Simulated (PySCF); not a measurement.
# singlet GeNH4O+ at 6 levels

Aim: a comparison of 6 runs (B3LYP/6-31G*, BLYP/def2-SVPD, CAM-B3LYP/def2-SVPD, M06-L/def2-SVPD, revPBE/def2-SVPD, wB97M-V/def2-SVPD) of singlet GeNH4O+. The job is set up through a Python script.

The calculation is run with PySCF 2.14.0.

## 1. The structure to begin with

The species is GeNH4O+ (7 atoms), meant as a singlet with charge +1. As SMILES of the parent species, `[NH][GeH2][OH]`. The shape is that of a PBE0-D4/def2-TZVP optimisation. This is one conformer, not always the lowest. That shape belongs to the parent species and isn't relaxed for this state.

Bond lengths: N1–Ge2 1.860 Å, Ge2–O3 1.772 Å, N1–H4 1.025 Å, Ge2–H5 1.544 Å, Ge2–H6 1.536 Å, O3–H7 0.961 Å. Angles: N1–Ge2–O3 106.5°, N1–Ge2–H5 107.6°, N1–Ge2–H6 113.8°, O3–Ge2–H5 110.8°, O3–Ge2–H6 105.4°, Ge2–N1–H4 110.2°, Ge2–O3–H7 111.8°, H5–Ge2–H6 112.6°.

## 2. The energy at B3LYP/6-31G(d) (spherical functions) (run 1)

The input, input.py:

```python
from pyscf import gto, dft

mol = gto.M(
    atom='''
N   -1.180000  -0.629600  -0.704300
Ge   0.091800   0.357900   0.227300
O    1.488100  -0.708500   0.454200
H   -2.073700  -0.127300  -0.724700
H    0.468500   1.575300  -0.644200
H   -0.348300   0.758200   1.642900
H    1.614800  -1.294000  -0.296700
''',
    max_memory=1860,
    charge=1,
    basis='6-31g*',
    verbose=4,
)

mf = dft.RKS(mol)
mf.xc = 'b3lyp'
mf.grids.level = 5
mf.conv_tol = 1e-10
mf.kernel()
if not mf.converged:
    mf = mf.newton().run(mf.mo_coeff, mf.mo_occ)

energy = mf.e_tot
print(f'total energy: {energy:.8f} hartree')
```

Started as:

```console
$ OMP_NUM_THREADS=1 python input.py
```

Standard output:

```text
PySCF version 2.14.0

[... 85 lines left out ...]
converged SCF energy = -2208.67764416143
total energy: -2208.67764416 hartree
```

It took 15 s on 1 thread of Intel Xeon at 2.70GHz, shared host; peak memory 0.36 GiB.

## 3. The energy at BLYP/def2-SVPD (run 2)

The input, input.py:

```python
from pyscf import gto, dft

mol = gto.M(
    atom=[
    ('N', (-1.180000, -0.629600, -0.704300)),
    ('Ge', (0.091800, 0.357900, 0.227300)),
    ('O', (1.488100, -0.708500, 0.454200)),
    ('H', (-2.073700, -0.127300, -0.724700)),
    ('H', (0.468500, 1.575300, -0.644200)),
    ('H', (-0.348300, 0.758200, 1.642900)),
    ('H', (1.614800, -1.294000, -0.296700)),
],
    charge=1,
    verbose=3,
    max_memory=1860,
    basis='def2-svpd',
)

ks = dft.RKS(mol, xc='blyp')
ks.grids.level = 5
ks.conv_tol = 1e-10
ks.kernel()
if not ks.converged:
    ks = ks.newton().run(ks.mo_coeff, ks.mo_occ)

etot = ks.e_tot
print('E(%s) = %.9f' % ('BLYP', etot))
```

Started as:

```console
$ OMP_NUM_THREADS=1 python input.py
```

Standard output:

```text
SCF not converged.
SCF energy = -2208.62638736022
converged SCF energy = -2208.6263873917
E(BLYP) = -2208.626387392
```

It took 85 s on 1 thread of Intel Xeon at 2.70GHz, shared host; peak memory 0.7 GiB.

Runs 3 to 5 aren't shown in full; the table further down has their settings and results.

## 4. A single-point energy at wB97M-V/def2-SVPD (run 6)

The input, input.py:

```python
from pyscf import gto, dft

system = gto.M(
    atom=[
    ('N', (-1.180000, -0.629600, -0.704300)),
    ('Ge', (0.091800, 0.357900, 0.227300)),
    ('O', (1.488100, -0.708500, 0.454200)),
    ('H', (-2.073700, -0.127300, -0.724700)),
    ('H', (0.468500, 1.575300, -0.644200)),
    ('H', (-0.348300, 0.758200, 1.642900)),
    ('H', (1.614800, -1.294000, -0.296700)),
],
    basis='def2-svpd',
    max_memory=1860,
    spin=0,
    verbose=3,
    charge=1,
)

mf = dft.RKS(system, xc='wb97m-v')
mf.grids.level = 5
mf.nlcgrids.level = 1
mf.conv_tol = 1e-10
mf.kernel()
if not mf.converged:
    mf = mf.newton().run(mf.mo_coeff, mf.mo_occ)

energy = mf.e_tot
print(f'total energy: {energy:.8f} hartree')
```

Started as:

```console
$ OMP_NUM_THREADS=1 python input.py
```

Standard output:

```text
converged SCF energy = -2208.40675650216
total energy: -2208.40675650 hartree
```

It took 2 min on 1 thread of Intel Xeon at 2.70GHz, shared host; peak memory 0.67 GiB.

## 5. All runs side by side

```tsv
run	level	nlc grid	energy (Eh)	HOMO energy (eV)	LUMO energy (eV)	HOMO–LUMO gap (eV)	wall time
1	B3LYP/6-31G* (spherical functions)	–	-2208.677644	-14.38	-13.02	1.36	15 s
2	BLYP/def2-SVPD	–	-2208.626387	-13.66	-13.41	0.25	85 s
3	CAM-B3LYP/def2-SVPD	–	-2208.639342	-16.03	-12.08	3.95	56 s
4	M06-L/def2-SVPD	–	-2208.515978	-13.86	-13.54	0.32	90 s
5	revPBE/def2-SVPD	–	-2208.399773	-13.73	-13.48	0.25	44 s
6	wB97M-V/def2-SVPD	1	-2208.406757	-16.90	-11.04	5.86	2 min
```

## 6. Outcome

| quantity | value |
| --- | --- |
| run 6: total energy | -2208.40676 Eh |
| run 6: HOMO energy | -16.90 eV |
| run 6: LUMO energy | -11.04 eV |
| run 6: HOMO–LUMO gap | 5.86 eV |

What this shows: The HOMO–LUMO gap runs from 0.25 eV (revPBE/def2-SVPD) to 5.86 eV (wB97M-V/def2-SVPD). Totals of different functionals can't be ranked against each other. All runs together took 6.9 min, the longest 2 min.
